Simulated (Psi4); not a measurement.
# UOMP2/cc-pVDZ (density fitting for correlation) run of BSiH3ClO (SMILES [SiH3]O[B]Cl)

What is the energy change on altering one bond length of BSiH3ClO at UOMP2/cc-pVDZ (density fitting for correlation)? 

The calculation is run with Psi4 1.11.

### 1 The molecule

BSiH3ClO has 7 atoms, charge 0, and is taken as a doublet. SMILES: `[SiH3]O[B]Cl`. The shape is that of a PBE0-D4/def2-TZVP optimisation. This is one conformer, not always the lowest.

Bond lengths: Si1–O2 1.667 Å, O2–B3 1.324 Å, B3–Cl4 1.747 Å, Si1–H5 1.480 Å, Si1–H6 1.482 Å, Si1–H7 1.480 Å. Angles: Si1–O2–B3 133.9°, O2–B3–Cl4 123.5°, O2–Si1–H5 107.1°, O2–Si1–H6 109.9°, O2–Si1–H7 107.2°, H5–Si1–H6 110.9°, H5–Si1–H7 110.6°, H6–Si1–H7 110.9°.

### 2 The energy at UOMP2/cc-pVDZ (density fitting for correlation)

input.in reads:

```
memory 2200 MB

molecule molecule1 {
  0 2
  Si    -0.573000     0.775400     0.374800
  O      0.044900    -0.648400    -0.233600
  B      1.256200    -1.042100    -0.596600
  Cl     1.605000    -2.636800    -1.219100
  H     -1.201300     0.456800     1.676100
  H      0.515600     1.766600     0.541200
  H     -1.586300     1.260400    -0.588400
  symmetry c1
}

set reference uhf
set puream true
set e_convergence 1e-09
set d_convergence 1e-08
set scf_type pk
set num_frozen_docc 12
set maxiter 100

e_tot, wfn = energy('omp2/cc-pVDZ', return_wfn=True)
```

Started as:

```
$ psi4 -n 1 input.in input.out
```

input.out:

```text
[...]
  Running in c1 symmetry.
[...]
  Nuclear repulsion =  174.532067006571907
[...]
  Multiplicity = 2
[...]
  Nalpha       = 24
  Nbeta        = 23
[...]
    Number of basis functions: 79
[...]
   @UHF iter   1:  -849.71243406352824   -7.20464e-01   5.10333e-03 ADIIS/DIIS
[...]
   @UHF iter  14:  -849.80098784241659   -2.72848e-12   4.83363e-09 DIIS
[...]
   @S^2 Observed:                7.543569332E-01
[...]
    Orbital Energies [Eh]
    ---------------------
    Alpha Occupied:
       1A   -104.827577     2A    -68.836478     3A    -20.598036
       4A    -10.556477     5A     -8.025122     6A     -8.020767
       7A     -8.020598     8A     -7.712227     9A     -6.181323
      10A     -4.288764    11A     -4.287023    12A     -4.286914
      13A     -1.400560    14A     -1.114030    15A     -0.821190
      16A     -0.686296    17A     -0.632503    18A     -0.605932
      19A     -0.602567    20A     -0.497987    21A     -0.495261
      22A     -0.474643    23A     -0.464401    24A     -0.346341
    Alpha Virtual:
      25A      0.116480    26A      0.133685    27A      0.184597
[...]
  @UHF Final Energy:  -849.80098784241659
   => Energetics <=
    Nuclear Repulsion Energy =            174.5320670065719071
    One-Electron Energy =               -1521.6021161003509405
    Two-Electron Energy =                 497.2690612513625297
    Total Energy =                       -849.8009878424165890
  UHF NO Occupations:
  HONO-2 :   22  A 1.9993009
  HONO-1 :   23  A 1.9988536
[...]
 Multipole Moments:
 ------------------------------------------------------------------------------------
     Multipole            Electronic (a.u.)      Nuclear  (a.u.)        Total (a.u.)
 ------------------------------------------------------------------------------------
 L = 1.  Multiply by 2.5417464519 to convert [e a0] to [Debye]
 Dipole X            :          4.9831595           -5.3556156           -0.3724562
 Dipole Y            :         -6.8201600            7.6142246            0.7940646
 Dipole Z            :         -3.2993826            3.6447657            0.3453830
 Magnitude           :                                                    0.9426301
[...]
	Warning: cc_lambda option is changed to TRUE
	For this residual convergence, default PCG convergence is:     1.00e-07
[...]
	DF-SCS-MP2 Total Energy (a.u.)     :  -850.26900287687874
	DF-SOS-MP2 Total Energy (a.u.)     :  -850.26538368297975
[...]
	DF-SCS-OMP2 Total Energy (a.u.)    :  -850.27471670722491
	DF-SOS-OMP2 Total Energy (a.u.)    :  -850.23365247541574
	DF-SCS(N)-OMP2 Total Energy (a.u.) :  -850.00964560296597
[...]
	DF-OMP2 Total Energy (a.u.)        :  -850.28337416810518
[...]
```

It took 25 s on 1 thread of Intel Xeon 6975P-C (Granite Rapids), shared host; peak memory 0.34 GiB.

### 3 The distorted shape, same level

input.dat reads:

```
memory 2200 mb

molecule {
  0 2
  Si    -0.677643     1.253824     0.561556
  O     -0.059743    -0.169976    -0.046844
  B      1.151557    -0.563676    -0.409844
  Cl     1.605000    -2.636800    -1.219100
  H     -1.305943     0.935224     1.862856
  H      0.410957     2.245024     0.727956
  H     -1.690943     1.738824    -0.401644
  symmetry c1
}

set {
  reference       uhf
  puream          true
  e_convergence   1e-09
  d_convergence   1e-08
  scf_type        pk
  num_frozen_docc 12
  maxiter         100
}

e_tot, wfn = energy('omp2/cc-pVDZ', return_wfn=True)
```

Started as:

```
$ psi4 input.dat output.dat -n 1
```

output.dat:

```text
[...]
  Running in c1 symmetry.
[...]
  Nuclear repulsion =  161.107110715027261
[...]
  Multiplicity = 2
[...]
  Nalpha       = 24
  Nbeta        = 23
[...]
    Number of basis functions: 79
[...]
   @UHF iter   1:  -849.64476036536951   -1.06904e+00   5.38032e-03 ADIIS/DIIS
[...]
   @UHF iter  17:  -849.75673712008540   -1.59162e-12   5.11616e-09 DIIS
[...]
   @S^2 Observed:                7.843377523E-01
[...]
    Orbital Energies [Eh]
    ---------------------
    Alpha Occupied:
       1A   -104.797258     2A    -68.859384     3A    -20.641192
       4A    -10.519241     5A     -7.992536     6A     -7.982792
       7A     -7.982760     8A     -7.772505     9A     -6.204470
      10A     -4.312091    11A     -4.309994    12A     -4.309870
      13A     -1.438667    14A     -1.036418    15A     -0.854327
      16A     -0.711068    17A     -0.644574    18A     -0.635653
      19A     -0.547566    20A     -0.515615    21A     -0.507606
      22A     -0.425211    23A     -0.423802    24A     -0.389089
    Alpha Virtual:
      25A      0.081395    26A      0.114325    27A      0.141728
[...]
  @UHF Final Energy:  -849.75673712008540
   => Energetics <=
    Nuclear Repulsion Energy =            161.1071107150272610
    One-Electron Energy =               -1494.7274870312219264
    Two-Electron Energy =                 483.8636391961093750
    Total Energy =                       -849.7567371200854041
  UHF NO Occupations:
  HONO-2 :   22  A 1.9994121
  HONO-1 :   23  A 1.9839663
[...]
 Multipole Moments:
 ------------------------------------------------------------------------------------
     Multipole            Electronic (a.u.)      Nuclear  (a.u.)        Total (a.u.)
 ------------------------------------------------------------------------------------
 L = 1.  Multiply by 2.5417464519 to convert [e a0] to [Debye]
 Dipole X            :          4.7222208           -5.4895836           -0.7673628
 Dipole Y            :         -6.3302325            8.2267213            1.8964888
 Dipole Z            :         -3.0799554            3.8838579            0.8039025
 Magnitude           :                                                    2.1981298
[...]
	Warning: cc_lambda option is changed to TRUE
	For this residual convergence, default PCG convergence is:     1.00e-07
[...]
	DF-SCS-MP2 Total Energy (a.u.)     :  -850.22374653958366
	DF-SOS-MP2 Total Energy (a.u.)     :  -850.22113617272703
[...]
	DF-SCS-OMP2 Total Energy (a.u.)    :  -850.23143030907534
	DF-SOS-OMP2 Total Energy (a.u.)    :  -850.19101663993274
	DF-SCS(N)-OMP2 Total Energy (a.u.) :  -849.95992839000303
[...]
	DF-OMP2 Total Energy (a.u.)        :  -850.23817891010754
[...]
```

Run time: 24 s. Hardware: 1 thread of Intel Xeon 6975P-C (Granite Rapids), shared host; peak memory 0.35 GiB.

### 4 Outcome

Level: UOMP2/cc-pVDZ (density fitting for correlation), 12 core orbitals frozen.

| quantity | value |
| --- | --- |
| first shape: total energy | -850.28337 Eh |
| first shape: HOMO energy (Hartree–Fock orbitals) (highest over α and β) | -9.42 eV |
| first shape: LUMO energy (Hartree–Fock orbitals) (lowest over α and β) | 2.56 eV |
| first shape: correlation energy (12 core orbitals frozen) | -482.4 mEh |
| first shape: ⟨S²⟩ of the reference determinant | 0.754 |
| distorted shape: total energy | -850.23818 Eh |
| distorted shape: HOMO energy (Hartree–Fock orbitals) (highest over α and β) | -10.59 eV |
| distorted shape: LUMO energy (Hartree–Fock orbitals) (lowest over α and β) | 0.87 eV |
| distorted shape: correlation energy (12 core orbitals frozen) | -481.4 mEh |
| distorted shape: ⟨S²⟩ of the reference determinant | 0.784 |
| energy change with the B3–Cl4 bond stretched from 1.747 to 2.271 Å | 1.230 eV |

What this shows: With the B3–Cl4 bond stretched from 1.747 to 2.271 Å the energy rises by 1.23 eV (119 kJ/mol). The first shape isn't relaxed at this level, so the change isn't measured from a minimum.
